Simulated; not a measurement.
# CH7NO3Si: molecular dynamics

Aim: follow the molecule's vibrations and see whether its bonds hold. The start is relaxed first. Runs: 250 steps of 0.25 fs under a Nosé-Hoover thermostat at 50 K; 250 steps of 0.5 fs under a Langevin thermostat at 700 K. SMILES of the start: CO[Si](N)(O)O.

All numbers below are computed with an electronic-structure code (RKS PBE/STO-3G).

## (1) Starting point

Bond lengths: Si1–O2 1.680 Å, O2–C3 1.420 Å, C3–H4 1.110 Å, C3–H5 1.110 Å, C3–H6 1.110 Å, Si1–O7 1.680 Å, O7–H8 1.010 Å, Si1–O9 1.679 Å, O9–H10 1.010 Å, Si1–N11 1.819 Å, N11–H12 1.060 Å, N11–H13 1.060 Å. Angles (14 of 18 angles, heavy atoms first): Si1–O2–C3 125.0°, O2–Si1–O7 109.4°, O2–Si1–O9 109.5°, O2–Si1–N11 109.5°, O7–Si1–O9 109.5°, O7–Si1–N11 109.5°, O9–Si1–N11 109.5°, O2–C3–H4 109.5°, O2–C3–H5 109.5°, O2–C3–H6 109.5°, Si1–O7–H8 109.5°, Si1–O9–H10 109.5°, Si1–N11–H12 120.0°, Si1–N11–H13 120.0°.

Coordinates:

```xyz
13

Si    0.0000    0.0000    0.0000
O     0.0000    0.0000    1.6800
C    -1.1112   -0.3437    2.4945
H    -1.8140   -0.9775    1.9143
H    -0.7584   -0.9037    3.3856
H    -1.6313    0.5809    2.8212
O     1.5842    0.0000   -0.5594
H     1.9006   -0.9521   -0.6761
O    -0.7913    1.3709   -0.5594
H    -1.7491    1.1401   -0.7818
N    -0.8572   -1.4851   -0.6061
H    -1.3922   -2.1014    0.0704
H    -0.8219   -1.7344   -1.6357
```

## (2) Preparing the start

The input, input.yaml:

```yaml
crystal:
  periodic: [false, false, false]
  atoms:
    - { symbol: Si, position_ang: [0.0, 0.0, 0.0] }
    - { symbol: O, position_ang: [0.0, 0.0, 1.68] }
    - { symbol: C, position_ang: [-1.1112, -0.3437, 2.4945] }
    - { symbol: H, position_ang: [-1.814, -0.9775, 1.9143] }
    - { symbol: H, position_ang: [-0.7584, -0.9037, 3.3856] }
    - { symbol: H, position_ang: [-1.6313, 0.5809, 2.8212] }
    - { symbol: O, position_ang: [1.5842, 0.0, -0.5594] }
    - { symbol: H, position_ang: [1.9006, -0.9521, -0.6761] }
    - { symbol: O, position_ang: [-0.7913, 1.3709, -0.5594] }
    - { symbol: H, position_ang: [-1.7491, 1.1401, -0.7818] }
    - { symbol: "N", position_ang: [-0.8572, -1.4851, -0.6061] }
    - { symbol: H, position_ang: [-1.3922, -2.1014, 0.0704] }
    - { symbol: H, position_ang: [-0.8219, -1.7344, -1.6357] }
basis:
  gaussian: { orbitals: STO-3G }
hamiltonian:
  xc: pbe
relax:
  f_tol: 0.02
  max_steps: 40
output:
  orbitals: {}
```

Started as:

```
$ dft run input.yaml --threads 1 --pin off --max-ram 2048MiB --backend cpu --events-out ev --progress --plain --runs-dir out
```

The program printed, shortened:

```text
Warning: RAYON_NUM_THREADS=1 ignored (pool sized by the plan → 1); use --threads N
[...]
Functional definition: PBE
[...]
595 factors; integrals over basis functions are off by at most 1.4e-5 eV
[...]
mean field -16436.46019509 eV, -604.0287711368 hartree, gradient 1.4e-5 eV, S^2 0.000000; 0 other end points of the search recorded, 0 dependent functions left out
[...]
reference -16436.46022191 eV, -604.0287721224 hartree; 29, 29 occupied and 12, 12 virtual orbitals, 595 factors
relax step   1: F+E_penalty+E_count = -16436.46019509 eV  Δ(F+E_penalty+E_count) = +0.000e0 eV  max|allowed force component| = 3.342e0 eV/Å  Δτ_max = 0.0000 Å  (24 SCF iters, accepted)
[...]
relax step   3: F+E_penalty+E_count = -16437.06152852 eV  Δ(F+E_penalty+E_count) = -1.579e-1 eV  max|allowed force component| = 5.803e-1 eV/Å  Δτ_max = 0.1444 Å  (25 SCF iters, accepted)
[...]
relax step   5: F+E_penalty+E_count = -16437.13521400 eV  Δ(F+E_penalty+E_count) = -3.480e-2 eV  max|allowed force component| = 6.494e-1 eV/Å  Δτ_max = 0.1963 Å  (32 SCF iters, accepted)
[...]
relax step   7: F+E_penalty+E_count = -16437.24019789 eV  Δ(F+E_penalty+E_count) = -2.902e-2 eV  max|allowed force component| = 1.091e0 eV/Å  Δτ_max = 0.1409 Å  (27 SCF iters, accepted)
[...]
relax step   9: F+E_penalty+E_count = -16437.27742110 eV  Δ(F+E_penalty+E_count) = -5.426e-3 eV  max|allowed force component| = 2.823e-1 eV/Å  Δτ_max = 0.1447 Å  (27 SCF iters, accepted)
[...]
relax step  10: F+E_penalty+E_count = -16437.26207128 eV  Δ(F+E_penalty+E_count) = +1.535e-2 eV  max|allowed force component| = 4.759e-1 eV/Å  Δτ_max = 0.0910 Å  (27 SCF iters, rejected (line search))
[...]
599 factors; integrals over basis functions are off by at most 2.3e-5 eV
```

## (3) The output, continued: start relaxed

Output, continued, shortened:

```text
mean field -16437.28721420 eV, -604.0591635285 hartree, gradient 1.3e-5 eV, S^2 0.000000; 0 other end points of the search recorded, 0 dependent functions left out
[...]
reference -16437.28723986 eV, -604.0591644713 hartree; 29, 29 occupied and 12, 12 virtual orbitals, 599 factors
relax step  11: F+E_penalty+E_count = -16437.28721420 eV  Δ(F+E_penalty+E_count) = -9.793e-3 eV  max|allowed force component| = 8.260e-2 eV/Å  Δτ_max = 0.0442 Å  (27 SCF iters, accepted)
[...]
relax step  16: F+E_penalty+E_count = -16437.29469008 eV  Δ(F+E_penalty+E_count) = -1.809e-4 eV  max|allowed force component| = 2.416e-2 eV/Å  Δτ_max = 0.0125 Å  (28 SCF iters, accepted)
[...]
relax step  17: F+E_penalty+E_count = -16437.29472679 eV  Δ(F+E_penalty+E_count) = -3.671e-5 eV  max|allowed force component| = 1.155e-2 eV/Å  Δτ_max = 0.0089 Å  (22 SCF iters, accepted)
[...]
Atom 3 at    -1.859886    -1.001081     2.108757 Å, force    -0.000531    -0.000783    -0.000546 eV/Å
Atom 4 at    -0.770056    -0.557209     3.473409 Å, force     0.000305    -0.000058     0.000442 eV/Å
Atom 5 at    -1.428657     0.726835     2.397232 Å, force    -0.000277    -0.000394    -0.000652 eV/Å
Atom 6 at     1.493784    -0.173551    -0.707478 Å, force    -0.007383     0.000403    -0.001361 eV/Å
Atom 7 at     2.044999    -0.516437     0.097729 Å, force     0.005136    -0.001233     0.003563 eV/Å
Atom 8 at    -0.802625     1.324857    -0.464532 Å, force     0.000298    -0.001367    -0.000390 eV/Å
Atom 9 at    -1.790489     1.061895    -0.618110 Å, force    -0.000776     0.000610     0.000100 eV/Å
Atom 10 at    -1.284456    -1.406632    -0.673296 Å, force     0.003887    -0.003976    -0.008862 eV/Å
Atom 11 at    -0.985805    -2.364124    -0.316433 Å, force    -0.001916     0.004538    -0.002987 eV/Å
Atom 12 at    -1.130110    -1.508197    -1.722190 Å, force    -0.002220    -0.000317     0.011547 eV/Å
Dipole moment:    -0.087682    -0.318328     0.033926 e Å
```

Wall time 95 s (1 thread of Arm Neoverse N1, shared host); peak memory 0.15 GiB.

Relaxation path:

```csv
step,energy from step 1 (eV),largest force component (eV/Å)
1,0.0000,3.3421
2,-0.4435,1.7976
3,-0.6013,0.5803
4,-0.6402,0.4442
5,-0.6750,0.6494
6,-0.7510,0.4097
7,-0.7800,1.0907
8,-0.8118,0.2881
9,-0.8172,0.2823
10x,-0.8019,0.4759
11,-0.8270,0.0826
12,-0.8294,0.2533
13,-0.8317,0.1337
14,-0.8333,0.1346
15,-0.8343,0.0451
16,-0.8345,0.0242
17,-0.8345,0.0115
```

Step 1 is the start. 1 step was tried and not accepted (10; marked x where the table lists them).

After: Bond lengths: Si1–O2 1.735 Å, O2–C3 1.468 Å, C3–H4 1.121 Å, C3–H5 1.115 Å, C3–H6 1.121 Å, Si1–O7 1.720 Å, O7–H8 1.034 Å, Si1–O9 1.714 Å, O9–H10 1.034 Å, Si1–N11 1.806 Å, N11–H12 1.065 Å, N11–H13 1.065 Å. Angles (14 of 18 angles, heavy atoms first): Si1–O2–C3 111.2°, O2–Si1–O7 101.9°, O2–Si1–O9 116.8°, O2–Si1–N11 108.9°, O7–Si1–O9 106.6°, O7–Si1–N11 119.1°, O9–Si1–N11 104.4°, O2–C3–H4 113.7°, O2–C3–H5 107.4°, O2–C3–H6 113.5°, Si1–O7–H8 101.5°, Si1–O9–H10 101.6°, Si1–N11–H12 108.1°, Si1–N11–H13 107.6°.

## (4) Run 1

250 steps of 0.25 fs under a Nosé-Hoover thermostat at 50 K, from the relaxed start.

The input, input.yaml:

```yaml
crystal:
  periodic: [false, false, false]
  atoms:
    - { symbol: Si, position_ang: [-0.100703, -0.186574, -0.062612] }
    - { symbol: O, position_ang: [0.197662, -0.487066, 1.620061] }
    - { symbol: C, position_ang: [-1.025459, -0.318717, 2.414964] }
    - { symbol: H, position_ang: [-1.859886, -1.001081, 2.108757] }
    - { symbol: H, position_ang: [-0.770056, -0.557209, 3.473409] }
    - { symbol: H, position_ang: [-1.428657, 0.726835, 2.397232] }
    - { symbol: O, position_ang: [1.493784, -0.173551, -0.707478] }
    - { symbol: H, position_ang: [2.044999, -0.516437, 0.097729] }
    - { symbol: O, position_ang: [-0.802625, 1.324857, -0.464532] }
    - { symbol: H, position_ang: [-1.790489, 1.061895, -0.61811] }
    - { symbol: "N", position_ang: [-1.284456, -1.406632, -0.673296] }
    - { symbol: H, position_ang: [-0.985805, -2.364124, -0.316433] }
    - { symbol: H, position_ang: [-1.13011, -1.508197, -1.72219] }
basis:
  gaussian: { orbitals: STO-3G }
hamiltonian:
  xc: pbe
md:
  timestep: 0.25
  n_steps: 250
  ensemble: nvt_nose_hoover
  temperature: 50.0
  initial_velocities: maxwell_boltzmann
  seed: 812887
  nose_hoover: { tau: 3.0, chain_length: 1 }
```

Started as:

```
$ dft run input.yaml --threads 1 --pin off --max-ram 2048MiB --backend cpu --events-out ev --progress --plain --runs-dir out
```

The program printed, shortened:

```text
Warning: RAYON_NUM_THREADS=1 ignored (pool sized by the plan → 1); use --threads N
[...]
[... 1 set-up line as earlier in the session ...]
[...]
600 factors; integrals over basis functions are off by at most 1.3e-5 eV
[...]
mean field -16437.29472423 eV, -604.0594395168 hartree, gradient 4.0e-5 eV, S^2 0.000000; 0 other end points of the search recorded, 0 dependent functions left out
[...]
reference -16437.29475041 eV, -604.0594404789 hartree; 29, 29 occupied and 12, 12 virtual orbitals, 600 factors
md step     0: t =     0.00 fs  T =    50.0 K  F+E_penalty+E_count = -16437.29472423 eV  E_kin = 0.071093 eV  conserved = -16437.22363123 eV  (24 SCF iters)
[...]
md step    18: t =     4.50 fs  T =    46.3 K  F+E_penalty+E_count = -16437.27297819 eV  E_kin = 0.065770 eV  conserved = -16437.22360422 eV  (21 SCF iters)
[...]
md step    36: t =     9.00 fs  T =    72.6 K  F+E_penalty+E_count = -16437.25877905 eV  E_kin = 0.103205 eV  conserved = -16437.22358010 eV  (21 SCF iters)
[...]
md step    54: t =    13.50 fs  T =    41.6 K  F+E_penalty+E_count = -16437.24538162 eV  E_kin = 0.059215 eV  conserved = -16437.22356101 eV  (22 SCF iters)
[...]
md step    72: t =    18.00 fs  T =    40.2 K  F+E_penalty+E_count = -16437.24617923 eV  E_kin = 0.057119 eV  conserved = -16437.22356171 eV  (21 SCF iters)
md step    73: t =    18.25 fs  T =    42.0 K  F+E_penalty+E_count = -16437.24701595 eV  E_kin = 0.059776 eV  conserved = -16437.22356726 eV  (20 SCF iters)
md step    74: t =    18.50 fs  T =    44.1 K  F+E_penalty+E_count = -16437.24784007 eV  E_kin = 0.062641 eV  conserved = -16437.22357285 eV  (21 SCF iters)
```

## (5) More of the same log: dynamics from the start

The log, continued, shortened:

```text
md step    75: t =    18.75 fs  T =    46.1 K  F+E_penalty+E_count = -16437.24854486 eV  E_kin = 0.065591 eV  conserved = -16437.22357766 eV  (21 SCF iters)
[...]
md step    99: t =    24.75 fs  T =    59.9 K  F+E_penalty+E_count = -16437.22952970 eV  E_kin = 0.085129 eV  conserved = -16437.22353313 eV  (21 SCF iters)
[...]
md step   123: t =    30.75 fs  T =    41.1 K  F+E_penalty+E_count = -16437.24399978 eV  E_kin = 0.058410 eV  conserved = -16437.22358169 eV  (22 SCF iters)
[...]
md step   147: t =    36.75 fs  T =    57.7 K  F+E_penalty+E_count = -16437.22615812 eV  E_kin = 0.082109 eV  conserved = -16437.22357855 eV  (20 SCF iters)
[...]
md step   171: t =    42.75 fs  T =    52.2 K  F+E_penalty+E_count = -16437.20932556 eV  E_kin = 0.074191 eV  conserved = -16437.22350727 eV  (21 SCF iters)
md step   172: t =    43.00 fs  T =    47.8 K  F+E_penalty+E_count = -16437.20746597 eV  E_kin = 0.067987 eV  conserved = -16437.22349146 eV  (21 SCF iters)
md step   173: t =    43.25 fs  T =    44.3 K  F+E_penalty+E_count = -16437.20641300 eV  E_kin = 0.062967 eV  conserved = -16437.22348042 eV  (20 SCF iters)
```

## (6) The output, continued: dynamics from the start

The log, continued, shortened:

```text
md step   174: t =    43.50 fs  T =    41.7 K  F+E_penalty+E_count = -16437.20633239 eV  E_kin = 0.059273 eV  conserved = -16437.22347530 eV  (21 SCF iters)
[...]
md step   193: t =    48.25 fs  T =    27.3 K  F+E_penalty+E_count = -16437.22174257 eV  E_kin = 0.038840 eV  conserved = -16437.22352563 eV  (26 SCF iters)
[...]
md step   212: t =    53.00 fs  T =    47.3 K  F+E_penalty+E_count = -16437.20262863 eV  E_kin = 0.067237 eV  conserved = -16437.22347570 eV  (21 SCF iters)
[...]
md step   231: t =    57.75 fs  T =    48.6 K  F+E_penalty+E_count = -16437.16120379 eV  E_kin = 0.069170 eV  conserved = -16437.22343528 eV  (21 SCF iters)
[...]
md step   249: t =    62.25 fs  T =    45.4 K  F+E_penalty+E_count = -16437.15909875 eV  E_kin = 0.064498 eV  conserved = -16437.22349287 eV  (21 SCF iters)
[...]
Atom 3 at    -1.629871    -1.305424     2.301983 Å, force     0.183516     0.462571     0.152834 eV/Å
Atom 4 at    -0.843998    -0.139769     3.470028 Å, force     0.028683    -0.153199    -0.178621 eV/Å
Atom 5 at    -1.718543     0.477796     2.040185 Å, force    -0.321488     0.396919    -0.132822 eV/Å
Atom 6 at     1.456266    -0.301740    -0.731409 Å, force     0.371547     0.269626     0.319368 eV/Å
Atom 7 at     2.060502     0.057600     0.044601 Å, force    -0.373868    -0.213528    -0.421717 eV/Å
Atom 8 at    -0.786351     1.371426    -0.400057 Å, force    -0.771337    -0.431686     0.052758 eV/Å
Atom 9 at    -1.822013     1.181201    -0.408730 Å, force     0.760644     0.105113    -0.006582 eV/Å
Atom 10 at    -1.228669    -1.445123    -0.730480 Å, force    -0.216583     1.007001     0.359858 eV/Å
Atom 11 at    -0.809154    -2.409052    -0.726413 Å, force     0.258570    -0.111499    -0.140856 eV/Å
Atom 12 at    -1.405973    -1.204885    -1.748314 Å, force     0.096928    -0.305261     0.040440 eV/Å
Dipole moment:    -0.166121    -0.093866    -0.047737 e Å
```

Run time: 19 min. Hardware: 1 thread of Arm Neoverse N1, shared host; peak memory 0.094 GiB.

## (7) What the atoms did

The trajectory, every 10 steps (energies from step 0):

```csv
time (fs),T (K),potential energy change (meV/atom),conserved energy change (meV/atom)
0.0,50,0.0,0.00
2.5,37,1.6,0.01
5.0,48,1.9,0.00
7.5,53,3.6,0.01
10.0,77,2.6,0.00
12.5,45,4.0,0.01
15.0,39,3.5,0.00
17.5,37,3.8,0.01
20.0,55,3.6,0.00
22.5,57,5.0,0.01
25.0,60,4.9,0.01
27.5,54,4.3,0.01
30.0,42,4.0,0.01
32.5,34,4.4,0.00
35.0,38,5.2,0.01
37.5,61,6.0,0.01
40.0,76,6.7,0.01
42.5,57,6.4,0.01
45.0,42,5.5,0.01
47.5,32,5.1,0.01
50.0,36,5.2,0.00
52.5,48,6.4,0.01
55.0,69,7.2,0.01
57.5,53,9.8,0.01
60.0,49,10.0,0.01
62.5,44,10.6,0.01
```

time (fs), T (K) and a bar:
```
      0.0         50 ############
      2.8         37 #####
      5.5         49 ############
      8.2         62 ###################
     10.8         69 #######################
     13.5         42 ########
     16.2         35 ####
     19.0         48 ###########
     21.8         57 ################
     24.5         59 ##################
     27.2         55 ###############
     30.0         42 ########
     32.5         34 ####
     35.2         41 #######
     38.0         61 ###################
     40.8         82 ##############################
     43.5         42 ########
     46.2         42 ########
     49.0         28 
     51.8         50 ############
     54.2         56 ################
     57.0         64 ####################
     59.8         47 ###########
     62.5         44 #########
```

## (8) Snapshots as a file

Extended XYZ, with forces in eV/Å:

```xyz
13
time_fs=7.8 T=55 dE=0.0460
Si   -0.101   -0.192   -0.073    0.251    0.184    0.464
O     0.193   -0.475    1.632   -0.137   -0.192   -0.167
C    -1.037   -0.331    2.432    0.190    1.537   -0.170
H    -1.857   -1.026    2.171   -0.297   -0.435   -0.168
H    -0.786   -0.471    3.507    0.156   -0.226   -0.001
H    -1.463    0.726    2.361    0.126   -0.657    0.015
O     1.502   -0.186   -0.722    0.048   -0.049    0.207
H     2.094   -0.459    0.091   -0.389    0.092   -0.196
O    -0.802    1.334   -0.457   -0.404   -0.275   -0.050
H    -1.811    1.077   -0.560    0.500    0.113    0.040
N    -1.273   -1.407   -0.678   -0.121    0.092   -0.003
H    -0.961   -2.365   -0.347   -0.004   -0.127   -0.109
H    -1.209   -1.474   -1.738    0.080   -0.059    0.138
13
time_fs=15.5 T=37 dE=0.0463
Si   -0.096   -0.196   -0.079    0.057    0.261    0.558
O     0.182   -0.464    1.642   -0.057   -0.001   -0.452
C    -1.049   -0.322    2.445    0.229   -0.119   -0.429
H    -1.818   -1.109    2.230   -0.013    0.008   -0.079
H    -0.749   -0.451    3.511   -0.060    0.198   -0.007
H    -1.549    0.674    2.311    0.048   -0.053    0.199
O     1.505   -0.201   -0.740   -0.051   -0.064    0.507
H     2.075   -0.385    0.115   -0.206    0.070   -0.320
O    -0.800    1.340   -0.447   -0.351   -0.330   -0.022
H    -1.817    1.101   -0.491    0.493    0.070    0.006
N    -1.262   -1.409   -0.680   -0.228   -0.179   -0.244
H    -0.938   -2.386   -0.435    0.070   -0.065    0.172
H    -1.267   -1.447   -1.744    0.068    0.204    0.109
13
time_fs=23.5 T=58 dE=0.0674
Si   -0.090   -0.193   -0.071   -0.443   -0.062    0.213
O     0.170   -0.454    1.633    0.211    0.208   -0.207
C    -1.050   -0.319    2.437    0.073   -1.139    0.178
H    -1.774   -1.178    2.256    0.275    0.487    0.186
H    -0.734   -0.351    3.510   -0.029   -0.196   -0.119
H    -1.620    0.620    2.337   -0.218    0.617   -0.421
O     1.498   -0.216   -0.750   -0.061   -0.009    0.471
H     2.059   -0.307    0.121    0.060    0.008   -0.213
O    -0.793    1.335   -0.436   -0.144   -0.065   -0.060
H    -1.807    1.112   -0.433    0.189    0.016   -0.015
N    -1.260   -1.419   -0.685   -0.043    0.501    0.185
H    -0.895   -2.392   -0.480    0.059   -0.063   -0.228
H    -1.277   -1.344   -1.744    0.072   -0.302    0.031
13
time_fs=31.2 T=40 dE=0.0507
Si   -0.090   -0.190   -0.060   -0.145   -0.235   -0.220
O     0.165   -0.437    1.619    0.386   -0.092    0.369
C    -1.048   -0.326    2.429   -0.080   -0.280   -0.032
H    -1.747   -1.202    2.313    0.118    0.144   -0.039
H    -0.727   -0.303    3.497   -0.023    0.012   -0.004
H    -1.648    0.598    2.242   -0.029    0.136   -0.031
O     1.485   -0.231   -0.748   -0.210    0.018   -0.161
H     2.094   -0.230    0.079    0.150   -0.010    0.284
O    -0.785    1.328   -0.427    0.276    0.260   -0.096
H    -1.786    1.117   -0.383   -0.427   -0.034   -0.033
N    -1.259   -1.418   -0.685    0.050   -0.219   -0.230
H    -0.827   -2.390   -0.591    0.020    0.134    0.252
H    -1.259   -1.329   -1.746   -0.086    0.167   -0.060
13
time_fs=39.0 T=64 dE=0.0950
Si   -0.096   -0.193   -0.053   -0.153    0.069   -0.359
O     0.175   -0.424    1.618    0.409   -0.344    0.543
C    -1.048   -0.335    2.419    0.069    1.303   -0.459
H    -1.712   -1.212    2.336   -0.365   -0.535   -0.156
H    -0.738   -0.249    3.484   -0.060    0.096    0.080
H    -1.657    0.589    2.135    0.221   -0.609    0.485
O     1.472   -0.247   -0.743   -0.265   -0.061   -0.520
H     2.102   -0.156    0.055    0.227    0.042    0.524
O    -0.782    1.330   -0.421    0.657    0.350   -0.079
H    -1.779    1.142   -0.362   -0.773   -0.119   -0.004
N    -1.256   -1.420   -0.695    0.242   -0.055    0.357
H    -0.739   -2.353   -0.600   -0.259    0.076   -0.261
H    -1.281   -1.264   -1.747    0.050   -0.214   -0.151
13
time_fs=47.0 T=37 dE=0.0620
Si   -0.106   -0.196   -0.050   -0.031    0.283   -0.230
O     0.201   -0.418    1.634    0.037   -0.038    0.098
C    -1.046   -0.333    2.398   -0.207    0.724    0.086
H    -1.670   -1.251    2.325   -0.142   -0.260    0.020
H    -0.784   -0.168    3.467    0.081   -0.205    0.104
H    -1.710    0.539    2.123    0.214   -0.263   -0.057
O     1.460   -0.266   -0.740    0.061   -0.018   -0.125
H     2.061   -0.070    0.073    0.138    0.011    0.116
O    -0.780    1.341   -0.415    0.202    0.123    0.013
H    -1.792    1.170   -0.357   -0.243   -0.071   -0.010
N    -1.248   -1.423   -0.704    0.119   -0.341   -0.003
H    -0.706   -2.344   -0.680   -0.194   -0.005    0.037
H    -1.296   -1.253   -1.754   -0.034    0.061   -0.049
13
time_fs=54.8 T=65 dE=0.0955
Si   -0.115   -0.194   -0.052    0.323   -0.215    0.138
O     0.223   -0.414    1.651   -0.419    0.244   -0.386
C    -1.052   -0.322    2.390    0.310   -1.583    0.395
H    -1.635   -1.297    2.327    0.166    0.551   -0.042
H    -0.798   -0.199    3.471   -0.095    0.257   -0.102
H    -1.732    0.484    2.068   -0.265    0.582   -0.034
O     1.457   -0.282   -0.737    0.295    0.159    0.285
H     2.044   -0.012    0.080   -0.095   -0.111   -0.311
O    -0.781    1.355   -0.410   -0.495   -0.144    0.051
H    -1.807    1.172   -0.369    0.383    0.072   -0.045
N    -1.238   -1.434   -0.713   -0.204    0.220   -0.176
H    -0.768   -2.384   -0.728    0.153   -0.012    0.154
H    -1.327   -1.227   -1.755   -0.058   -0.020    0.072
13
time_fs=62.5 T=44 dE=0.1383
Si   -0.121   -0.194   -0.054    0.381   -0.401    0.234
O     0.241   -0.400    1.663   -0.716    0.161   -0.504
C    -1.052   -0.333    2.387    0.318   -0.786    0.226
H    -1.630   -1.305    2.302    0.183    0.463    0.153
H    -0.844   -0.140    3.470    0.029   -0.153   -0.179
H    -1.718    0.478    2.040   -0.322    0.397   -0.133
O     1.456   -0.302   -0.731    0.371    0.270    0.319
H     2.061    0.058    0.045   -0.374   -0.213   -0.422
O    -0.786    1.371   -0.400   -0.771   -0.432    0.053
H    -1.822    1.181   -0.409    0.761    0.105   -0.007
N    -1.229   -1.445   -0.731   -0.217    1.007    0.360
H    -0.809   -2.409   -0.726    0.259   -0.112   -0.141
H    -1.406   -1.205   -1.748    0.097   -0.305    0.040
```

On run 1: Against a set 50 K the second half averages 50 K with a spread of 14 K. A thermostat time of 3 fs is as short as the fastest vibrations or shorter, so the thermostat can drive swings of its own. The conserved energy strays from its start by at most 0.02 meV/atom, 0.3 % of the mean kinetic energy, which is good for a step of 0.25 fs. No bond forms or breaks.

[end of part 1 of 2]
